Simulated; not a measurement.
# SnC2: from a guess to a relaxed structure

The task: take a trial cell of SnC2 to zero force and stress.

Computed with an electronic-structure code (DFT PBE, scalar-relativistic, plane waves, PAW, unless a step's input says otherwise).

**1. The starting structure**

Symmetry: P6/mmm, No. 191, hexagonal system. The conventional cell has a = 3.730 Å, b = 3.730 Å, c = 3.856 Å, α = 90.00°, β = 90.00°, γ = 120.00°. Around Sn (site symmetry 6/mmm) lie 12 C at 2.89 Å. Around C (site symmetry -6m2) lie 3 C at 2.15 Å and 6 Sn at 2.89 Å.

As a file:

```xyz
3
Lattice="3.7300 0.0000 0.0000 -1.8650 3.2303 0.0000 0.0000 0.0000 3.8556" Properties=species:S:1:pos:R:3 pbc="T T T"
Sn    0.0000    0.0000    0.0000
C     0.0000    2.1535    1.9278
C     1.8650    1.0768    1.9278
```

Recipe of the guess: species swapped into a database cell of CrB2 (P6/mmm, No. 191), with Sn on the Cr sites and C on the B sites. The dimensions are guesses.

**2. The guess as it stands, on a coarse mesh**

input.yaml reads:

```yaml
crystal:
  lattice:
    - [3.73000524, 0.0, 0.0]
    - [-1.86500262, 3.23027929, 0.0]
    - [0.0, 0.0, 3.85559208]
  atoms:
    - { symbol: Sn, position: [0.0, 0.0, 0.0] }
    - { symbol: C, position: [0.33333333, 0.66666667, 0.5] }
    - { symbol: C, position: [0.66666667, 0.33333333, 0.5] }
basis:
  ecutwfc: 420
kpoints:
  mp_grid: { grid: [6, 6, 4] }
hamiltonian:
  xc: pbe
scf:
  occupations: { method: gaussian, width: 0.1 }
  lower_state_search: "off"
output:
  forces: true
  stress: true
  eigenvalues: true
```

Run with:

```
dft run input.yaml --threads 1 --pin off --max-ram 2560MiB --backend cpu --events-out ev --progress --plain --runs-dir out
```

The log of the run, cut to the lines that bear on the results:

```text
[...]
SCF converged after 6 iterations
Free energy (F): -6517.987109 eV
[...]
E sigma→0 (E₀):  -6517.983405 eV
Entropy (-TS):   -0.007408 eV (-2.469 meV/atom)
Fermi energy:    8.900186 eV
[...]
--- Forces (eV/Å), atoms counted from 1 ---
  atom   1  Sn    -0.00000000     0.00000000     0.00000000
  atom   2  C     -0.00000000     0.00000000     0.00000000
  atom   3  C      0.00000000     0.00000000    -0.00000000
[...]
--- Stress (GPa, compression-positive) ---
      -17.784466      -0.000000      -0.000000
       -0.000000     -17.784466       0.000000
       -0.000000       0.000000      -8.083789
  P = ⅓ Tr σ = -14.5509 GPa (-145.509 kbar)
--- Band table (eV; the first three rows and the last of 21) ---
  k-point 0: bands = ["-12.6926", "-12.6819", "-12.6819", "-12.6270", "-12.6270", "-4.7450", "4.2462", "4.4068", "5.2296", "6.5222", "6.5222", "9.7192", "9.7192", "11.3342", "15.2216"]
[...]
```

Run time: 1.1 s. Hardware: 1 thread of Arm Neoverse V1, shared host; peak memory 0.28 GiB.

The probe gives pressure -14.6 GPa, largest force 0.00 eV/Å, gap on this mesh none (metal). A guess like this is first relaxed loosely on the coarse mesh.

**3. Coarse relaxation**

Changes to input.yaml since step 2:

```diff
@@ -22 +22,6 @@
   eigenvalues: true
+relax:
+  adjacent_minimum: "off"
+  f_tol: 0.04
+  max_steps: 70
+  cell: { stress_tol: 0.4 }
```

Run with:

```
dft run input.yaml --threads 1 --pin off --max-ram 2560MiB --backend cpu --events-out ev --progress --plain --runs-dir out
```

The log of the run:

```text
Warning: RAYON_NUM_THREADS=1 ignored (pool sized by the plan → 1); use --threads N
Engine: dft, aarch64-unknown-linux-gnu
Pseudopotentials: kind: paw
Pseudopotential: Sn, paw, valence charge 14, recommended cutoff 420 eV (normal), Sn.paw
Pseudopotential: C, paw, valence charge 4, recommended cutoff 420 eV (normal), C.paw
Functional definition: PBE
  parameter kappa = 0.804
  parameter beta = 0.06672455060314922
  exchange = pbe_x(kappa = kappa, mu = beta*pi^2/3)
  correlation = pbe_c(beta = beta)
Crystal: 3 atoms, lattice volume = 46.456 Å³
Basis set: ecut = 420 eV, 901 PW (Γ), exchange–correlation on 50×50×54 points (8 copies of the dense FFT grid, shifted against one another)
Bands: 15, of which v1, the nominal top of the filled ones, is band 11 counted from 1 (10 counted from 0)
Symmetry: 24 space group operations
Space group: P6/mmm (ITA 191), of the structure as read, at distance tolerance 3.6e-5 Å
k-points: 21 of 144
Non-local potential: Sn, projectors of the file, l = 0: 2, l = 1: 2, l = 2: 2, l = 3: 2
Non-local potential: C, projectors of the file, l = 0: 2, l = 1: 2, l = 2: 1
PAW form: soft (Blöchl's): semilocal exchange-correlation on the pseudo side does not see the compensation charge
PAW one-centre angular grid: Sn, 590 points (default); XC on 64 Gauss nodes
PAW one-centre angular grid: C, 110 points (default); XC on 64 Gauss nodes
Initial density: superposition of atomic densities (neutral atoms: chi_scale 0, normalization atom), corrected by the library's trained network
Initial wavefunctions: pseudopotential atomic-orbital guess
Functional: x = pbe(κ = 0.804, μ = 0.2195149727645171), c = pbe(β = 0.06672455060314922)
SCF iter   1: F=—  HF=-6517.989916 eV  |F-HF|=—  |Δ(HF+E_count)|=         —  Δρ=3.22e-3  dr2=6.00e-3  ethr=1.77e-3  ⟨swp⟩=5.3  Hψ=1563  notcnv=0
preconditioner: auto → none  [insulator: Δε(μ)=0.174 eV  Ē_g=15.388 eV  σ=0.100 eV  W_gap=0.78  n_scr=8 (ndim 8)  ℏωp=25.6 eV  f_vac=0.000  D(μ)=1.31/eV (n_scr^D=8)  ε∞_Penn≈3.8]
SCF iter   2: F=—  HF=-6517.986945 eV  |F-HF|=—  |Δ(HF+E_count)|=   2.97e-3  Δρ=1.23e-3  dr2=3.18e-4  ethr=2.73e-5  ⟨swp⟩=2.6  Hψ=694  notcnv=0
SCF iter   3: F=—  HF=-6517.987076 eV  |F-HF|=—  |Δ(HF+E_count)|=   1.31e-4  Δρ=3.76e-4  dr2=1.77e-5  ethr=1.44e-6  ⟨swp⟩=2.3  Hψ=457  notcnv=0
SCF iter   4: F=—  HF=-6517.987108 eV  |F-HF|=—  |Δ(HF+E_count)|=   3.23e-5  Δρ=8.85e-5  dr2=1.78e-6  ethr=8.04e-8  ⟨swp⟩=2.1  Hψ=535  notcnv=0
iter 5 did not close the SCF: its close was put off for the readings that it lacked (scf_convergence_deferred on its scf_iter line)
SCF iter   5: F=-6517.987109 eV  HF=-6517.987109 eV  |F-HF|=3.88e-8  |Δ(HF+E_count)|=   9.17e-7  Δρ=1.08e-5  dr2=2.49e-8  ethr=8.10e-9  ⟨swp⟩=2.0  Hψ=533  notcnv=0
SCF iter   6: F=-6517.987109 eV  HF=-6517.987109 eV  |F-HF|=4.37e-10  |Δ(HF+E_count)|=   4.34e-8  Δρ=1.56e-6  dr2=6.36e-10  ethr=1.13e-10  ⟨swp⟩=2.7  Hψ=1093  notcnv=0
SCF 1 converged in 6 iterations: F = -6517.987109 eV  dr2 = 6.36e-10
relax step   1: F+E_penalty+E_count = -6517.98710874 eV  Δ(F+E_penalty+E_count) = +0.000e0 eV  max|allowed force component| = 2.961e-16 eV/Å  Δτ_max = 0.0000 Å  P = -14.551 GPa  Ω = 46.456 Å³  (6 SCF iters, dr2 threshold 1.00e-7 eV, accepted)
[... from here on, the SCF cycles and remarks between the steps are left out ...]
relax step   2: F+E_penalty+E_count = -6518.42847466 eV  Δ(F+E_penalty+E_count) = -4.414e-1 eV  max|allowed force component| = 5.674e-16 eV/Å  Δτ_max = 0.0000 Å  P = -7.266 GPa  Ω = 40.894 Å³  energy of the carried Pulay correction = +8.708e-3 eV  (6 SCF iters, dr2 threshold 3.00e-7 eV, accepted)
relax step   3: F+E_penalty+E_count = -6518.75499347 eV  Δ(F+E_penalty+E_count) = -3.265e-1 eV  max|allowed force component| = 6.230e-16 eV/Å  Δτ_max = 0.0000 Å  P = -1.690 GPa  Ω = 37.681 Å³  energy of the carried Pulay correction = +1.412e-2 eV  (6 SCF iters, dr2 threshold 3.00e-7 eV, accepted)
relax step   4: F+E_penalty+E_count = -6519.17498803 eV  Δ(F+E_penalty+E_count) = -4.200e-1 eV  max|allowed force component| = 1.486e-15 eV/Å  Δτ_max = 0.0000 Å  P = +2.331 GPa  Ω = 36.045 Å³  energy of the carried Pulay correction = +1.691e-2 eV  (6 SCF iters, dr2 threshold 3.00e-7 eV, accepted)
relax step   5: F+E_penalty+E_count = -6519.65649604 eV  Δ(F+E_penalty+E_count) = -4.815e-1 eV  max|allowed force component| = 1.449e-16 eV/Å  Δτ_max = 0.0000 Å  P = -1.732 GPa  Ω = 35.294 Å³  energy of the carried Pulay correction = +1.813e-2 eV  (6 SCF iters, dr2 threshold 3.00e-7 eV, accepted)
relax step   6: F+E_penalty+E_count = -6520.56453069 eV  Δ(F+E_penalty+E_count) = -9.080e-1 eV  max|allowed force component| = 7.401e-16 eV/Å  Δτ_max = 0.0000 Å  P = -0.673 GPa  Ω = 33.360 Å³  energy of the carried Pulay correction = +2.169e-2 eV  (6 SCF iters, dr2 threshold 3.00e-7 eV, accepted)
relax step   7: F+E_penalty+E_count = -6521.43467690 eV  Δ(F+E_penalty+E_count) = -8.701e-1 eV  max|allowed force component| = 4.071e-16 eV/Å  Δτ_max = 0.0000 Å  P = +11.792 GPa  Ω = 31.374 Å³  energy of the carried Pulay correction = +2.555e-2 eV  (6 SCF iters, dr2 threshold 3.00e-7 eV, accepted)
relax step   8: F+E_penalty+E_count = -6521.90374317 eV  Δ(F+E_penalty+E_count) = -4.691e-1 eV  max|allowed force component| = 3.454e-16 eV/Å  Δτ_max = 0.0000 Å  P = +13.088 GPa  Ω = 31.491 Å³  energy of the carried Pulay correction = +2.512e-2 eV  (6 SCF iters, dr2 threshold 3.00e-7 eV, accepted)
relax step   9: F+E_penalty+E_count = -6522.14429866 eV  Δ(F+E_penalty+E_count) = -2.406e-1 eV  max|allowed force component| = 4.379e-16 eV/Å  Δτ_max = 0.0000 Å  P = +4.028 GPa  Ω = 32.907 Å³  energy of the carried Pulay correction = +2.203e-2 eV  (6 SCF iters, dr2 threshold 3.00e-7 eV, accepted)
relax step  10: F+E_penalty+E_count = -6522.29862022 eV  Δ(F+E_penalty+E_count) = -1.543e-1 eV  max|allowed force component| = 4.318e-17 eV/Å  Δτ_max = 0.0000 Å  P = +5.625 GPa  Ω = 33.109 Å³  energy of the carried Pulay correction = +2.143e-2 eV  (6 SCF iters, dr2 threshold 3.00e-7 eV, accepted)
relax step  11: F+E_penalty+E_count = -6522.36620256 eV  Δ(F+E_penalty+E_count) = -6.758e-2 eV  max|allowed force component| = 2.035e-16 eV/Å  Δτ_max = 0.0000 Å  P = +2.546 GPa  Ω = 33.929 Å³  energy of the carried Pulay correction = +1.960e-2 eV  (6 SCF iters, dr2 threshold 3.00e-7 eV, accepted)
relax step  12: F+E_penalty+E_count = -6522.36809131 eV  Δ(F+E_penalty+E_count) = -1.889e-3 eV  max|allowed force component| = 4.811e-16 eV/Å  Δτ_max = 0.0000 Å  P = -0.473 GPa  Ω = 34.362 Å³  energy of the carried Pulay correction = +1.873e-2 eV  (6 SCF iters, dr2 threshold 3.00e-7 eV, accepted)
relax step  13: F+E_penalty+E_count = -6522.36832794 eV  Δ(F+E_penalty+E_count) = -2.366e-4 eV  max|allowed force component| = 6.168e-17 eV/Å  Δτ_max = 0.0000 Å  P = -0.006 GPa  Ω = 34.295 Å³  energy of the carried Pulay correction = +1.886e-2 eV  (6 SCF iters, dr2 threshold 3.00e-7 eV, accepted)
relax step  14: F+E_penalty+E_count = -6522.71091997 eV  Δ(F+E_penalty+E_count) = -3.426e-1 eV  max|allowed force component| = 1.295e-16 eV/Å  Δτ_max = 0.0000 Å  P = +7.193 GPa  Ω = 34.295 Å³  stress off target by 2.17e1 GPa  SCF on the basis re-selected at this cell (its energy is not comparable with the rows above)  (6 SCF iters)
relax step  15: F+E_penalty+E_count = -6522.85505174 eV  Δ(F+E_penalty+E_count) = -1.441e-1 eV  max|allowed force component| = 3.146e-16 eV/Å  Δτ_max = 0.0000 Å  P = +3.699 GPa  Ω = 35.559 Å³  energy of the carried Pulay correction = -2.555e-3 eV  (6 SCF iters, dr2 threshold 3.00e-7 eV, accepted)
relax step  16: F+E_penalty+E_count = -6522.96734540 eV  Δ(F+E_penalty+E_count) = -1.123e-1 eV  max|allowed force component| = 3.084e-16 eV/Å  Δτ_max = 0.0000 Å  P = +4.874 GPa  Ω = 36.297 Å³  energy of the carried Pulay correction = -3.852e-3 eV  (6 SCF iters, dr2 threshold 3.00e-7 eV, accepted)
relax step  17: F+E_penalty+E_count = -6523.11985891 eV  Δ(F+E_penalty+E_count) = -1.525e-1 eV  max|allowed force component| = 4.379e-16 eV/Å  Δτ_max = 0.0000 Å  P = +7.165 GPa  Ω = 36.874 Å³  energy of the carried Pulay correction = -4.758e-3 eV  (6 SCF iters, dr2 threshold 3.00e-7 eV, accepted)
relax step  18: F+E_penalty+E_count = -6523.22150266 eV  Δ(F+E_penalty+E_count) = -1.016e-1 eV  max|allowed force component| = 5.243e-16 eV/Å  Δτ_max = 0.0000 Å  P = +5.129 GPa  Ω = 38.044 Å³  energy of the carried Pulay correction = -6.912e-3 eV  (6 SCF iters, dr2 threshold 3.00e-7 eV, accepted)
relax step  19: F+E_penalty+E_count = -6523.28302046 eV  Δ(F+E_penalty+E_count) = -6.152e-2 eV  max|allowed force component| = 6.785e-16 eV/Å  Δτ_max = 0.0000 Å  P = +0.828 GPa  Ω = 39.661 Å³  energy of the carried Pulay correction = -9.873e-3 eV  (6 SCF iters, dr2 threshold 3.00e-7 eV, accepted)
relax step  20: F+E_penalty+E_count = -6523.31902404 eV  Δ(F+E_penalty+E_count) = -3.600e-2 eV  max|allowed force component| = 1.604e-16 eV/Å  Δτ_max = 0.0000 Å  P = +0.419 GPa  Ω = 40.721 Å³  energy of the carried Pulay correction = -1.160e-2 eV  (6 SCF iters, dr2 threshold 3.00e-7 eV, accepted)
relax step  21: F+E_penalty+E_count = -6523.32815865 eV  Δ(F+E_penalty+E_count) = -9.135e-3 eV  max|allowed force component| = 8.943e-16 eV/Å  Δτ_max = 0.0000 Å  P = +0.093 GPa  Ω = 41.771 Å³  energy of the carried Pulay correction = -1.324e-2 eV  (6 SCF iters, dr2 threshold 3.00e-7 eV, accepted)
relax step  22: F+E_penalty+E_count = -6523.45004873 eV  Δ(F+E_penalty+E_count) = -1.219e-1 eV  max|allowed force component| = 8.943e-16 eV/Å  Δτ_max = 0.0000 Å  P = +2.672 GPa  Ω = 41.771 Å³  stress off target by 6.71e0 GPa  SCF on the basis re-selected at this cell (its energy is not comparable with the rows above)  (6 SCF iters)
relax step  23: F+E_penalty+E_count = -6523.49197035 eV  Δ(F+E_penalty+E_count) = -4.192e-2 eV  max|allowed force component| = 9.684e-16 eV/Å  Δτ_max = 0.0000 Å  P = +2.396 GPa  Ω = 42.932 Å³  energy of the carried Pulay correction = -2.085e-3 eV  (6 SCF iters, dr2 threshold 3.00e-7 eV, accepted)
relax step  24: F+E_penalty+E_count = -6523.51863101 eV  Δ(F+E_penalty+E_count) = -2.666e-2 eV  max|allowed force component| = 4.009e-16 eV/Å  Δτ_max = 0.0000 Å  P = +1.442 GPa  Ω = 44.228 Å³  energy of the carried Pulay correction = -4.945e-3 eV  (6 SCF iters, dr2 threshold 3.00e-7 eV, accepted)
relax step  25: F+E_penalty+E_count = -6523.53265828 eV  Δ(F+E_penalty+E_count) = -1.403e-2 eV  max|allowed force component| = 2.961e-16 eV/Å  Δτ_max = 0.0000 Å  P = +0.492 GPa  Ω = 45.520 Å³  energy of the carried Pulay correction = -8.389e-3 eV  (6 SCF iters, dr2 threshold 3.00e-7 eV, accepted)
relax step  26: F+E_penalty+E_count = -6523.53827012 eV  Δ(F+E_penalty+E_count) = -5.612e-3 eV  max|allowed force component| = 4.441e-16 eV/Å  Δτ_max = 0.0000 Å  P = +0.230 GPa  Ω = 46.714 Å³  energy of the carried Pulay correction = -1.212e-2 eV  (6 SCF iters, dr2 threshold 3.00e-7 eV, accepted)
relax step  27: F+E_penalty+E_count = -6523.53734840 eV  Δ(F+E_penalty+E_count) = +9.217e-4 eV  max|allowed force component| = 3.947e-16 eV/Å  Δτ_max = 0.0000 Å  P = +0.012 GPa  Ω = 47.599 Å³  energy of the carried Pulay correction = -1.528e-2 eV  (6 SCF iters, dr2 threshold 3.00e-7 eV, accepted)
relax step  28: F+E_penalty+E_count = -6523.56661881 eV  Δ(F+E_penalty+E_count) = -2.927e-2 eV  max|allowed force component| = 2.344e-16 eV/Å  Δτ_max = 0.0000 Å  P = +0.294 GPa  Ω = 47.599 Å³  stress off target by 1.16e0 GPa  SCF on the basis re-selected at this cell (its energy is not comparable with the rows above)  (6 SCF iters)
relax step  29: F+E_penalty+E_count = -6523.57137622 eV  Δ(F+E_penalty+E_count) = -4.757e-3 eV  max|allowed force component| = 5.428e-16 eV/Å  Δτ_max = 0.0000 Å  P = +0.231 GPa  Ω = 48.754 Å³  energy of the carried Pulay correction = -2.088e-3 eV  (5 SCF iters, dr2 threshold 3.00e-7 eV, accepted)
relax step  30: F+E_penalty+E_count = -6523.57280301 eV  Δ(F+E_penalty+E_count) = -1.427e-3 eV  max|allowed force component| = 5.181e-16 eV/Å  Δτ_max = 0.0000 Å  P = +0.111 GPa  Ω = 49.928 Å³  energy of the carried Pulay correction = -4.523e-3 eV  (5 SCF iters, dr2 threshold 3.00e-7 eV, accepted)
relax step  31: F+E_penalty+E_count = -6523.57152756 eV  Δ(F+E_penalty+E_count) = +1.275e-3 eV  max|allowed force component| = 2.837e-16 eV/Å  Δτ_max = 0.0000 Å  P = +0.013 GPa  Ω = 51.019 Å³  energy of the carried Pulay correction = -7.094e-3 eV  (7 SCF iters, accepted)
relax step  32: F+E_penalty+E_count = -6523.58137572 eV  Δ(F+E_penalty+E_count) = -9.848e-3 eV  max|allowed force component| = 1.974e-16 eV/Å  Δτ_max = 0.0000 Å  P = +0.075 GPa  Ω = 51.019 Å³  stress off target by 3.41e-1 GPa  SCF on the basis re-selected at this cell (its energy is not comparable with the rows above)  (5 SCF iters)
basis re-selected at this cell: Δ(F+E_penalty+E_count) = -9.848e-3 eV, ΔP = +0.062 GPa vs the last step (what re-selecting the basis moved, of the pressure what is left beyond the Pulay correction that the steps carried, after the strain that the cell walked since its last selection, with what the two solves' SCF thresholds leave and, on support functions, any second-order correction that the steps lacked; it is no measure of the basis error at this ecutwfc). The dense FFT grid was sized anew with the basis: this SCF ran on 18×18×60 points, the steps before it on 18×18×54, so part of this shift can come from that change (see relax.cell in the input reference). This SCF's stress stands 3.41e-1 GPa from its target on what of the cell is left free (relax.cell.stress_tol is 4.00e-1 GPa) and its largest allowed force component is 1.97e-16 eV/Å (relax.f_tol is 4.00e-2 eV/Å): within both
SCF converged after 5 iterations
Free energy (F): -6523.581376 eV
Harris-Foulkes:  -6523.581376 eV  (|F-HF|=6.55e-11)
Internal energy: -6523.570398 eV  (E = F + TS)
E sigma→0 (E₀):  -6523.575887 eV
Entropy (-TS):   -0.010978 eV (-3.659 meV/atom)
Fermi energy:    7.375265 eV
--- Per-component energies (eV) ---
  E_band       = -136.919215
  E_kinetic    = 360.860563
  E_local      = -1748.019167  (includes V_loc(G=0)·N_el)
  E_nonlocal   = 19.797722
  E_hartree    = 904.862041
  E_xc         = -477.538930
  E_vxc        = -213.525495  (∫ρ·V_xc dr)
  E_paw        = -4332.905998  (= ΣΔE_a)
  E_vpaw       = -365.756359  (= ΣTr[D̂ρ^β])
  E_aug_tail   = 0.000014  (compensation charges beyond the density's cutoff)
  E_ewald      = -1250.626642
  E_smearing   = -0.010978  (= −TS)
  E_closure    = -0.000000  (closes the sum)
  Σ components = -6523.581376   (vs F -6523.581376, Δ=0.00e0)
--- Forces (eV/Å), atoms counted from 1 ---
  atom   1  Sn     0.00000000    -0.00000000     0.00000000
  atom   2  C      0.00000000    -0.00000000     0.00000000
  atom   3  C      0.00000000     0.00000000     0.00000000
  max |Σ_I F_I| component: 7.40e-17 eV/Å
--- Stress (GPa, compression-positive) ---
       -0.057774       0.000000       0.000000
       -0.000000      -0.057774       0.000000
        0.000000       0.000000       0.340750
  P = ⅓ Tr σ = 0.0751 GPa (0.751 kbar)
--- Band table (eV; the first three rows and the last of 21) ---
  k-point 0: bands = ["-14.5387", "-14.3882", "-14.3882", "-13.7203", "-13.7203", "-10.1614", "-4.9127", "1.1156", "4.1133", "4.3463", "4.3463", "10.7099", "14.1703", "14.1703", "14.5871"]
  k-point 1: bands = ["-14.5387", "-14.3882", "-14.3882", "-13.7203", "-13.7203", "-10.1612", "-4.9168", "1.1922", "3.9371", "4.3463", "4.3463", "11.2765", "14.1707", "14.1707", "14.5872"]
  k-point 2: bands = ["-14.5387", "-14.3882", "-14.3882", "-13.7203", "-13.7203", "-10.1610", "-4.9209", "1.2757", "3.7603", "4.3462", "4.3462", "12.2346", "13.7147", "14.1704", "14.1704"]
  k-point 20: bands = ["-14.1027", "-14.1027", "-14.0800", "-14.0800", "-13.7773", "-4.4350", "-4.4350", "-1.4112", "5.4744", "5.4744", "5.4924", "7.3601", "7.3601", "11.9270", "14.9276"]
--- Relaxed structure (28 steps of the walk, 28 accepted, 4 SCFs on fresh bases) ---
  F+E_penalty+E_count = -6523.58137572 eV   max|allowed force component| = 1.974e-16 eV/Å   (the final SCF, on the basis selected at the relaxed cell)
  cell:  # Å, volume = 51.0189 Å³
    - [2.6873515896840057, -1.963474701508577e-33, -5.771372094780779e-17]
    - [-1.3436757948420028, 2.327314745566844, 2.8856860473903894e-17]
    - [-5.965690427140992e-17, -8.262497827373785e-34, 8.157400938066601]
  atoms:
    - { symbol: Sn, position: [5.044636863345987e-33, -1.4706552488680865e-33, -3.1425869492962415e-49] }
    - { symbol: C, position: [0.33333333333333326, 0.6666666666666665, 0.5] }
    - { symbol: C, position: [0.6666666666666665, 0.33333333333333326, 0.5] }
```

Wall time 36 s (1 thread of Arm Neoverse V1, shared host); peak memory 0.3 GiB.

The steps of the relaxation:

```csv
step,E - E(step 1) (eV/cell),largest force component (eV/Å),pressure (GPa),volume (Å³)
1,0.0000,0.0000,-14.55,46.46
2,-0.4414,0.0000,-7.27,40.89
3,-0.7679,0.0000,-1.69,37.68
4,-1.1879,0.0000,2.33,36.04
5,-1.6694,0.0000,-1.73,35.29
6,-2.5774,0.0000,-0.67,33.36
7,-3.4476,0.0000,11.79,31.37
8,-3.9166,0.0000,13.09,31.49
9,-4.1572,0.0000,4.03,32.91
10,-4.3115,0.0000,5.62,33.11
11,-4.3791,0.0000,2.55,33.93
12,-4.3810,0.0000,-0.47,34.36
13,-4.3812,0.0000,-0.01,34.30
14,-4.7238,0.0000,7.19,34.30
15,-4.8679,0.0000,3.70,35.56
16,-4.9802,0.0000,4.87,36.30
17,-5.1328,0.0000,7.17,36.87
18,-5.2344,0.0000,5.13,38.04
19,-5.2959,0.0000,0.83,39.66
20,-5.3319,0.0000,0.42,40.72
21,-5.3410,0.0000,0.09,41.77
22,-5.4629,0.0000,2.67,41.77
23,-5.5049,0.0000,2.40,42.93
24,-5.5315,0.0000,1.44,44.23
25,-5.5455,0.0000,0.49,45.52
26,-5.5512,0.0000,0.23,46.71
27,-5.5502,0.0000,0.01,47.60
28,-5.5795,0.0000,0.29,47.60
29,-5.5843,0.0000,0.23,48.75
30,-5.5857,0.0000,0.11,49.93
31,-5.5844,0.0000,0.01,51.02
32,-5.5943,0.0000,0.08,51.02
```

Step 1 is the start. Steps 14, 22, 28, 32 each repeat the geometry before them on a plane-wave basis chosen anew, so the energy can jump there without any move. The walk judges its steps with a correction for the finite basis (Pulay term) that this column leaves out, so accepted steps can climb here and lower ones be refused.

|  | before | after | change |
| --- | --- | --- | --- |
| a (Å) | 3.730 | 2.687 | -28.0 % |
| b (Å) | 3.730 | 2.687 | -28.0 % |
| c (Å) | 3.856 | 8.157 | +111.6 % |
| volume (Å³/atom) | 15.49 | 17.01 | +9.8 % |
| shortest distance (Å) | 2.154 | 1.552 | -28.0 % |
| space group (0.01 Å) | P6/mmm | P6/mmm | same |

The end holds layers, chains or molecules that no bond joins, and this functional has no dispersion term, so the space between them comes out too large.

Forces and stress were held to the start's 24 operations: a distortion of lower symmetry was not tested.

(Continued in part 2 of 2.)
